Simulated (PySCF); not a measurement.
# C5H7B: the cost of one run

The runs use PySCF 2.14.0, with density-fitted response routines of our own; the level of theory stands in each step. All values are computed, except where a source is named. Atoms are numbered from 0 throughout.

**1. The starting structure**

13 atoms, charge 0, multiplicity 1; geometry from: GFN2-xTB. The atoms were then displaced at random by about 0.01 Å, so the start is not that level's minimum.

Bonds of the start (Å): B0–C1 1.52, C1–C2 1.34, C2–C3 1.37, C3–C4 1.35, C4–C5 1.49, C3–C1 1.47, B0–H6 1.16, B0–H7 1.15, C2–H8 1.08, C4–H9 1.09, C5–H10 1.09, C5–H11 1.10, C5–H12 1.10.

**2. Geometry optimisation at PBE0-D3(BJ)/def2-SVP**

The job: settings as JSON, then the geometry in Å.

```
{"job": {"xc": "PBE0", "basis": "def2-SVP", "d3": "d3bj", "grid": 1, "shake": 0.01, "kind": "geom"}, "charge": 0, "multiplicity": 1}
B      2.079520    -1.027830    -0.161120
C      1.409810     0.333200    -0.092680
C      1.230420     1.660110    -0.057670
C      0.071140     0.936470     0.017940
C     -1.250520     0.699670     0.113720
C     -1.856840    -0.661480     0.104750
H      2.021470    -1.610090    -1.165630
H      2.575670    -1.459820     0.780510
H      1.721850     2.615260    -0.115740
H     -1.934930     1.533780     0.251060
H     -2.541620    -0.780710    -0.729570
H     -1.067130    -1.420370     0.035420
H     -2.453020    -0.835070     1.008680
```

Run with:

```sh
OMP_NUM_THREADS=1 python probes_run.py task.json out
```

This one command runs all jobs of the session in turn.

Q: Estimate the wall time and peak memory of this first job on 1 thread of Arm Neoverse V1, shared host.

About 65 s, with a peak of 0.51 GiB.
